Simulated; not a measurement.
# ClHOZn: molecular dynamics

Aim: follow the molecule's vibrations and see whether its bonds hold. The start is relaxed first. Runs: 150 steps of 0.5 fs under a Langevin thermostat at 300 K; 150 steps of 0.5 fs under a Langevin thermostat at 200 K.

Program: an electronic-structure code. Level of theory: RKS PBE0/def2-SVP. These are calculated values, not measurements.

## 1. The starting structure

Bond lengths: Zn1–O2 1.790 Å, O2–H3 1.010 Å, Zn1–Cl4 2.240 Å. Angles: Zn1–O2–H3 109.5°, O2–Zn1–Cl4 180.0°.

Structure file:

```xyz
4

Zn    0.0000    0.0000    0.0000
O     0.0000    0.0000    1.7900
H    -0.9095   -0.2814    2.1271
Cl    0.0000    0.0000   -2.2400
```

## 2. Relaxing the start

The input, input.yaml:

```yaml
crystal:
  periodic: [false, false, false]
  atoms:
    - { symbol: Zn, position_ang: [0.0, 0.0, 0.0] }
    - { symbol: O, position_ang: [0.0, 0.0, 1.79] }
    - { symbol: H, position_ang: [-0.9095, -0.2814, 2.1271] }
    - { symbol: Cl, position_ang: [0.0, 0.0, -2.24] }
basis:
  gaussian: { orbitals: def2-SVP }
hamiltonian:
  xc: pbe0
relax:
  f_tol: 0.02
  max_steps: 40
```

Command:

```console
dft run input.yaml --threads 1 --pin off --max-ram 2048MiB --backend cpu --events-out ev --progress --plain --runs-dir out
```

Standard output (excerpt; [...] marks lines left out):

```text
Warning: RAYON_NUM_THREADS=1 ignored (pool sized by the plan → 1); use --threads N
[...]
Functional definition: PBE0
[...]
676 factors; integrals over basis functions are off by at most 2.8e-4 eV
[...]
mean field -62981.71697492 eV, -2314.5354082874 hartree, gradient 1.5e-5 eV, S^2 0.000000; 0 other end points of the search recorded, 0 dependent functions left out
[...]
reference -62981.71700410 eV, -2314.5354093596 hartree; 28, 28 occupied and 40, 40 virtual orbitals, 676 factors
relax step   1: F+E_penalty+E_count = -62981.71697492 eV  Δ(F+E_penalty+E_count) = +0.000e0 eV  max|allowed force component| = 1.863e0 eV/Å  Δτ_max = 0.0000 Å  (29 SCF iters, accepted)
[...]
relax step   5: F+E_penalty+E_count = -62981.90696669 eV  Δ(F+E_penalty+E_count) = -2.005e-3 eV  max|allowed force component| = 1.851e-1 eV/Å  Δτ_max = 0.0380 Å  (31 SCF iters, accepted)
[...]
relax step   6: F+E_penalty+E_count = -62981.90780867 eV  Δ(F+E_penalty+E_count) = -8.420e-4 eV  max|allowed force component| = 6.437e-3 eV/Å  Δτ_max = 0.0069 Å  (25 SCF iters, accepted)
676 factors; integrals over basis functions are off by at most 4.7e-4 eV
[...]
mean field -62981.90780867 eV, -2314.5424212983 hartree, gradient 2.1e-5 eV, S^2 0.000000; 1 other end points of the search recorded, 0 dependent functions left out
[...]
reference -62981.90783975 eV, -2314.5424224405 hartree; 28, 28 occupied and 40, 40 virtual orbitals, 676 factors
Total energy: -62981.90783975 eV, -2314.5424224405 hartree
Atom 0 at    -0.063330    -0.019594    -0.046237 Å, force    -0.001799    -0.000557    -0.004887 eV/Å
Atom 1 at    -0.029085    -0.008999     1.720519 Å, force     0.006437     0.001992     0.002184 eV/Å
Atom 2 at    -0.853743    -0.264149     2.145810 Å, force    -0.004902    -0.001517     0.000304 eV/Å
Atom 3 at     0.036659     0.011342    -2.142992 Å, force     0.000264     0.000082     0.002399 eV/Å
Dipole moment:    -0.302616    -0.093630     0.237337 e Å
```

It took 16 s on 1 thread of Arm Neoverse V1, shared host; peak memory 0.12 GiB.

The steps of the relaxation:

| step | energy from step 1 (eV) | largest force component (eV/Å) |
| --- | --- | --- |
| 1 | 0.0000 | 1.8627 |
| 2 | -0.1696 | 0.6041 |
| 3 | -0.1865 | 0.2410 |
| 4 | -0.1880 | 0.1198 |
| 5 | -0.1900 | 0.1851 |
| 6 | -0.1908 | 0.0064 |

Step 1 is the start.

After: Bond lengths: Zn1–O2 1.767 Å, O2–H3 0.962 Å, Zn1–Cl4 2.099 Å. Angles: Zn1–O2–H3 115.1°, O2–Zn1–Cl4 176.0°.

## 3. Run 1

150 steps of 0.5 fs under a Langevin thermostat at 300 K, from the relaxed start.

The input, input.yaml:

```yaml
crystal:
  periodic: [false, false, false]
  atoms:
    - { symbol: Zn, position_ang: [-0.06333, -0.019594, -0.046237] }
    - { symbol: O, position_ang: [-0.029085, -0.008999, 1.720519] }
    - { symbol: H, position_ang: [-0.853743, -0.264149, 2.14581] }
    - { symbol: Cl, position_ang: [0.036659, 0.011342, -2.142992] }
basis:
  gaussian: { orbitals: def2-SVP }
hamiltonian:
  xc: pbe0
md:
  timestep: 0.5
  n_steps: 150
  ensemble: nvt_langevin
  temperature: 300.0
  initial_velocities: maxwell_boltzmann
  seed: 301019
  friction: 0.005
```

Command:

```console
dft run input.yaml --threads 1 --pin off --max-ram 2048MiB --backend cpu --events-out ev --progress --plain --runs-dir out
```

Standard output (excerpt; [...] marks lines left out):

```text
Warning: RAYON_NUM_THREADS=1 ignored (pool sized by the plan → 1); use --threads N
[...]
[... 1 set-up line as earlier in the session ...]
[...]
676 factors; integrals over basis functions are off by at most 3.4e-4 eV
[...]
mean field -62981.90780969 eV, -2314.5424213358 hartree, gradient 7.8e-5 eV, S^2 0.000000; 0 other end points of the search recorded, 0 dependent functions left out
[...]
reference -62981.90784077 eV, -2314.5424224780 hartree; 28, 28 occupied and 40, 40 virtual orbitals, 676 factors
md step     0: t =     0.00 fs  T =   225.0 K  F+E_penalty+E_count = -62981.90780969 eV  E_kin = 0.116334 eV  (28 SCF iters)
[...]
md step    19: t =     9.50 fs  T =    87.2 K  F+E_penalty+E_count = -62981.84512432 eV  E_kin = 0.045061 eV  (24 SCF iters)
[...]
md step    38: t =    19.00 fs  T =   140.3 K  F+E_penalty+E_count = -62981.85302513 eV  E_kin = 0.072525 eV  (24 SCF iters)
[...]
md step    57: t =    28.50 fs  T =   191.9 K  F+E_penalty+E_count = -62981.86518236 eV  E_kin = 0.099202 eV  (32 SCF iters)
[...]
md step    74: t =    37.00 fs  T =   226.0 K  F+E_penalty+E_count = -62981.86615842 eV  E_kin = 0.116839 eV  (23 SCF iters)
md step    75: t =    37.50 fs  T =   256.1 K  F+E_penalty+E_count = -62981.87684762 eV  E_kin = 0.132439 eV  (32 SCF iters)
```

## 4. The log goes on: dynamics from the start

Output, continued (excerpt; [...] marks lines left out):

```text
md step    76: t =    38.00 fs  T =   240.0 K  F+E_penalty+E_count = -62981.87943250 eV  E_kin = 0.124112 eV  (32 SCF iters)
[...]
md step    94: t =    47.00 fs  T =   273.6 K  F+E_penalty+E_count = -62981.87983801 eV  E_kin = 0.141451 eV  (32 SCF iters)
[...]
md step   112: t =    56.00 fs  T =   286.1 K  F+E_penalty+E_count = -62981.83226679 eV  E_kin = 0.147932 eV  (24 SCF iters)
[...]
md step   130: t =    65.00 fs  T =   342.8 K  F+E_penalty+E_count = -62981.81310806 eV  E_kin = 0.177227 eV  (24 SCF iters)
[...]
md step   148: t =    74.00 fs  T =   195.3 K  F+E_penalty+E_count = -62981.80573913 eV  E_kin = 0.100954 eV  (21 SCF iters)
[...]
md step   149: t =    74.50 fs  T =   221.7 K  F+E_penalty+E_count = -62981.82233329 eV  E_kin = 0.114638 eV  (24 SCF iters)
[...]
md step   150: t =    75.00 fs  T =   262.6 K  F+E_penalty+E_count = -62981.84632084 eV  E_kin = 0.135773 eV  (26 SCF iters)
Total energy: -62981.84635324 eV, -2314.5401628530 hartree
Atom 0 at    -0.103721    -0.028250     0.050477 Å, force     0.056883    -0.140687     0.423575 eV/Å
Atom 1 at    -0.255214    -0.230092     1.797102 Å, force    -0.977785     1.459837     0.685526 eV/Å
Atom 2 at    -0.759735     0.554875     2.157187 Å, force     0.843019    -1.372317    -0.397893 eV/Å
Atom 3 at     0.243327     0.082315    -1.975939 Å, force     0.077883     0.053167    -0.711209 eV/Å
Dipole moment:    -0.221925     0.268592     0.188794 e Å
```

Run time: 5.4 min. Hardware: 1 thread of Arm Neoverse V1, shared host; peak memory 0.12 GiB.

## 5. What the atoms did

The trajectory, every 8 steps (energies from step 0):

```csv
time (fs),T (K),potential energy change (meV/atom)
0.0,225,0.0
4.0,151,3.8
8.0,128,9.8
12.0,120,12.9
16.0,130,12.3
20.0,174,8.9
24.0,148,9.9
28.0,175,12.0
32.0,121,21.0
36.0,176,16.6
40.0,228,12.0
44.0,299,7.9
48.0,230,12.0
52.0,241,16.5
56.0,286,18.9
60.0,347,17.0
64.0,376,17.0
68.0,395,12.0
72.0,319,13.2
75.0,263,15.4
```

time (fs), T (K) and a bar:
```
      0.0        225 ##############
      3.5        146 ######
      6.5        115 ###
     10.0         90 
     13.0        104 #
     16.5        135 #####
     19.5        159 #######
     23.0        127 ####
     26.0        175 #########
     29.5        193 ###########
     32.5        155 #######
     36.0        176 #########
     39.0        226 ##############
     42.5        345 ##########################
     45.5        315 #######################
     49.0        246 ################
     52.0        241 ###############
     55.5        285 ####################
     58.5        381 ##############################
     62.0        369 #############################
     65.0        343 ##########################
     68.5        360 ############################
     71.5        348 ###########################
     75.0        263 ##################
```

## 6. Frames from the trajectory

Positions (Å) and forces (eV/Å):

```xyz
4
time_fs=9.5 T=87 dE=0.0627
Zn   -0.071   -0.027   -0.038   -0.170   -0.002    0.275
O    -0.054    0.004    1.746    1.463    0.322   -1.337
H    -0.782   -0.163    2.309   -1.286   -0.303    0.602
Cl    0.056    0.014   -2.163   -0.007   -0.016    0.460
4
time_fs=19.0 T=140 dE=0.0548
Zn   -0.086   -0.031   -0.021   -0.032    0.068   -0.378
O    -0.060    0.012    1.755    1.372    0.080   -1.029
H    -0.847   -0.048    2.258   -1.280   -0.108    0.598
Cl    0.075    0.014   -2.171   -0.060   -0.040    0.809
4
time_fs=28.0 T=175 dE=0.0480
Zn   -0.102   -0.031   -0.013    0.301    0.074   -0.760
O    -0.066    0.005    1.764    0.670   -0.073   -0.600
H    -0.958    0.048    2.079   -0.856    0.044    0.570
Cl    0.098    0.016   -2.159   -0.116   -0.046    0.790
4
time_fs=37.5 T=256 dE=0.0310
Zn   -0.111   -0.029   -0.018    0.302    0.029    0.061
O    -0.088   -0.020    1.774   -0.020   -0.039   -0.683
H    -0.987    0.168    2.056   -0.199    0.040    0.363
Cl    0.121    0.022   -2.122   -0.083   -0.030    0.259
4
time_fs=47.0 T=274 dE=0.0280
Zn   -0.110   -0.030   -0.015   -0.106    0.088    0.779
O    -0.129   -0.059    1.760   -0.659    0.228    0.335
H    -0.916    0.254    2.256    0.734   -0.296   -0.678
Cl    0.145    0.031   -2.071    0.032   -0.020   -0.436
4
time_fs=56.0 T=286 dE=0.0755
Zn   -0.108   -0.032    0.002   -0.188    0.119    0.736
O    -0.162   -0.106    1.752   -1.093    0.585    1.332
H    -0.874    0.321    2.304    1.181   -0.701   -1.200
Cl    0.176    0.042   -2.027    0.101   -0.002   -0.868
4
time_fs=65.5 T=340 dE=0.0909
Zn   -0.106   -0.031    0.028   -0.046    0.026    0.443
O    -0.204   -0.177    1.764   -1.455    1.319    1.548
H    -0.845    0.461    2.212    1.381   -1.382   -0.973
Cl    0.207    0.064   -1.989    0.119    0.037   -1.017
4
time_fs=75.0 T=263 dE=0.0615
Zn   -0.104   -0.028    0.051    0.057   -0.141    0.424
O    -0.255   -0.230    1.797   -0.978    1.460    0.685
H    -0.760    0.555    2.157    0.843   -1.372   -0.398
Cl    0.243    0.082   -1.976    0.078    0.053   -0.711
```

Reading of run 1. Against a set 300 K the second half averages 309 K with a spread of 58 K. The bonding pattern survives the run.

## 7. Run 2

150 steps of 0.5 fs under a Langevin thermostat at 200 K, from the relaxed start.

input.yaml, as its differences from that of step 3:

```diff
@@ -15,5 +15,5 @@
   ensemble: nvt_langevin
-  temperature: 300.0
+  temperature: 200.0
   initial_velocities: maxwell_boltzmann
-  seed: 301019
-  friction: 0.005
+  seed: 155171
+  friction: 0.01
```

Command:

```console
dft run input.yaml --threads 1 --pin off --max-ram 2048MiB --backend cpu --events-out ev --progress --plain --runs-dir out
```

Standard output (excerpt; [...] marks lines left out):

```text
Warning: RAYON_NUM_THREADS=1 ignored (pool sized by the plan → 1); use --threads N
[...]
[... 1 set-up line as earlier in the session ...]
[...]
676 factors; integrals over basis functions are off by at most 3.4e-4 eV
[...]
mean field -62981.90780969 eV, -2314.5424213358 hartree, gradient 7.8e-5 eV, S^2 0.000000; 0 other end points of the search recorded, 0 dependent functions left out
[...]
reference -62981.90784077 eV, -2314.5424224780 hartree; 28, 28 occupied and 40, 40 virtual orbitals, 676 factors
md step     0: t =     0.00 fs  T =   150.0 K  F+E_penalty+E_count = -62981.90780969 eV  E_kin = 0.077556 eV  (28 SCF iters)
[...]
md step    19: t =     9.50 fs  T =    80.1 K  F+E_penalty+E_count = -62981.89383500 eV  E_kin = 0.041420 eV  (25 SCF iters)
[...]
md step    38: t =    19.00 fs  T =    83.6 K  F+E_penalty+E_count = -62981.89098187 eV  E_kin = 0.043239 eV  (24 SCF iters)
[...]
md step    57: t =    28.50 fs  T =    38.4 K  F+E_penalty+E_count = -62981.88898834 eV  E_kin = 0.019867 eV  (24 SCF iters)
[...]
md step    74: t =    37.00 fs  T =    72.0 K  F+E_penalty+E_count = -62981.89414239 eV  E_kin = 0.037228 eV  (24 SCF iters)
md step    75: t =    37.50 fs  T =    68.8 K  F+E_penalty+E_count = -62981.89436808 eV  E_kin = 0.035572 eV  (24 SCF iters)
```

## 8. The log goes on: dynamics from the start

Output, continued (excerpt; [...] marks lines left out):

```text
md step    76: t =    38.00 fs  T =    74.8 K  F+E_penalty+E_count = -62981.89613136 eV  E_kin = 0.038678 eV  (24 SCF iters)
[...]
md step    94: t =    47.00 fs  T =    57.5 K  F+E_penalty+E_count = -62981.88504460 eV  E_kin = 0.029727 eV  (24 SCF iters)
[...]
md step   112: t =    56.00 fs  T =    90.6 K  F+E_penalty+E_count = -62981.89767629 eV  E_kin = 0.046826 eV  (24 SCF iters)
[...]
md step   130: t =    65.00 fs  T =    79.4 K  F+E_penalty+E_count = -62981.89341959 eV  E_kin = 0.041072 eV  (24 SCF iters)
[...]
md step   148: t =    74.00 fs  T =    57.0 K  F+E_penalty+E_count = -62981.87684013 eV  E_kin = 0.029480 eV  (24 SCF iters)
[...]
md step   149: t =    74.50 fs  T =    59.4 K  F+E_penalty+E_count = -62981.87684220 eV  E_kin = 0.030699 eV  (24 SCF iters)
[...]
md step   150: t =    75.00 fs  T =    66.9 K  F+E_penalty+E_count = -62981.87701223 eV  E_kin = 0.034574 eV  (26 SCF iters)
Total energy: -62981.87704401 eV, -2314.5412907177 hartree
Atom 0 at    -0.064060    -0.042066    -0.066209 Å, force     0.321178    -0.000311     0.237526 eV/Å
Atom 1 at     0.112316    -0.132885     1.707368 Å, force    -0.723165    -0.000056    -0.245267 eV/Å
Atom 2 at    -0.791705    -0.162010     2.066484 Å, force     0.464840    -0.002651     0.144989 eV/Å
Atom 3 at     0.018474     0.081309    -2.152666 Å, force    -0.062853     0.003018    -0.137249 eV/Å
Dipole moment:    -0.372551    -0.020509     0.210666 e Å
```

Wall time 5.2 min (1 thread of Arm Neoverse V1, shared host); peak memory 0.12 GiB.

## 9. What the atoms did

One step in 8; energies are changes from step 0:

```csv
time (fs),T (K),potential energy change (meV/atom)
0.0,150,0.0
4.0,135,0.8
8.0,90,3.4
12.0,95,3.1
16.0,98,2.6
20.0,83,2.7
24.0,67,4.3
28.0,31,5.4
32.0,46,4.1
36.0,82,2.1
40.0,52,4.0
44.0,38,5.6
48.0,51,7.3
52.0,77,4.6
56.0,91,2.5
60.0,92,0.9
64.0,71,3.1
68.0,37,6.1
72.0,54,7.9
75.0,67,7.7
```

time (fs), T (K) and a bar:
```
      0.0        150 ##############################
      3.5        116 ######################
      6.5         40 ###
     10.0         71 ###########
     13.0        111 ####################
     16.5        120 #######################
     19.5         83 ##############
     23.0         54 #######
     26.0         62 #########
     29.5         55 #######
     32.5         53 ######
     36.0         82 ##############
     39.0         72 ###########
     42.5         55 #######
     45.5         26 
     49.0         39 ###
     52.0         77 ############
     55.5         89 ###############
     58.5         90 ################
     62.0         74 ############
     65.0         79 #############
     68.5         42 ####
     71.5         42 ####
     75.0         67 ##########
```

## 10. Snapshots as a file

Positions (Å) and forces (eV/Å):

```xyz
4
time_fs=9.5 T=80 dE=0.0140
Zn   -0.054   -0.023   -0.040   -0.107   -0.019   -0.054
O    -0.018   -0.034    1.721    0.952    0.184   -0.378
H    -0.813   -0.190    2.206   -0.863   -0.168    0.385
Cl    0.017    0.013   -2.140    0.018    0.003    0.046
4
time_fs=19.0 T=84 dE=0.0168
Zn   -0.040   -0.032   -0.031    0.026    0.007   -0.248
O     0.020   -0.058    1.734    1.155    0.168   -0.579
H    -0.817   -0.178    2.143   -1.180   -0.172    0.642
Cl    0.015    0.014   -2.141   -0.002   -0.003    0.186
4
time_fs=28.0 T=31 dE=0.0216
Zn   -0.035   -0.038   -0.034    0.128    0.013   -0.058
O     0.050   -0.076    1.744    1.018    0.220   -0.817
H    -0.799   -0.245    2.114   -1.123   -0.229    0.658
Cl    0.028    0.022   -2.145   -0.022   -0.004    0.217
4
time_fs=37.5 T=69 dE=0.0134
Zn   -0.043   -0.052   -0.038    0.009   -0.003    0.200
O     0.054   -0.093    1.741    0.791    0.146   -0.792
H    -0.752   -0.232    2.217   -0.782   -0.132    0.368
Cl    0.036    0.030   -2.148   -0.018   -0.011    0.224
4
time_fs=47.0 T=57 dE=0.0228
Zn   -0.048   -0.058   -0.043   -0.082   -0.001    0.339
O     0.052   -0.112    1.736    0.263    0.025   -0.420
H    -0.724   -0.178    2.297   -0.169   -0.006   -0.174
Cl    0.038    0.039   -2.154   -0.011   -0.018    0.255
4
time_fs=56.0 T=91 dE=0.0101
Zn   -0.053   -0.053   -0.049   -0.005   -0.007    0.257
O     0.076   -0.132    1.724   -0.009    0.008   -0.219
H    -0.726   -0.166    2.257    0.038    0.009   -0.204
Cl    0.030    0.050   -2.155   -0.024   -0.010    0.166
4
time_fs=65.5 T=69 dE=0.0187
Zn   -0.060   -0.042   -0.055    0.243    0.002   -0.099
O     0.100   -0.137    1.711   -0.760   -0.016    0.042
H    -0.793   -0.181    2.102    0.577    0.015   -0.018
Cl    0.026    0.065   -2.155   -0.059   -0.001    0.074
4
time_fs=75.0 T=67 dE=0.0308
Zn   -0.064   -0.042   -0.066    0.321    0.000    0.237
O     0.112   -0.133    1.707   -0.723    0.000   -0.245
H    -0.792   -0.162    2.067    0.465   -0.003    0.145
Cl    0.018    0.081   -2.153   -0.063    0.003   -0.137
```

Reading of run 2. Against a set 200 K the second half averages 59 K with a spread of 20 K. The bonds all hold.

## 11. Outcome

```
                               quantity                                    value
                relaxation of the start                  5 moves, 0.191 eV lower
                          run 1: length                      150 steps of 0.5 fs
run 1: temperature, first and last step                            225 and 263 K
        run 1: temperature, second half            mean 309 K, from 184 to 439 K
   run 1: potential energy, second half  +13 meV/atom from this run's first step
          run 1: bonds formed or broken                                        0
                          run 2: length                      150 steps of 0.5 fs
run 2: temperature, first and last step                             150 and 67 K
        run 2: temperature, second half               mean 59 K, from 23 to 96 K
   run 2: potential energy, second half   +5 meV/atom from this run's first step
          run 2: bonds formed or broken                                        0
```

Mean temperatures of the second halves: 309 K, 59 K. No bond formed or broke in any run. 75 fs on 4 atoms is far too short and small for converged averages. The nuclei move classically, without zero-point motion, which matters most for hydrogen.
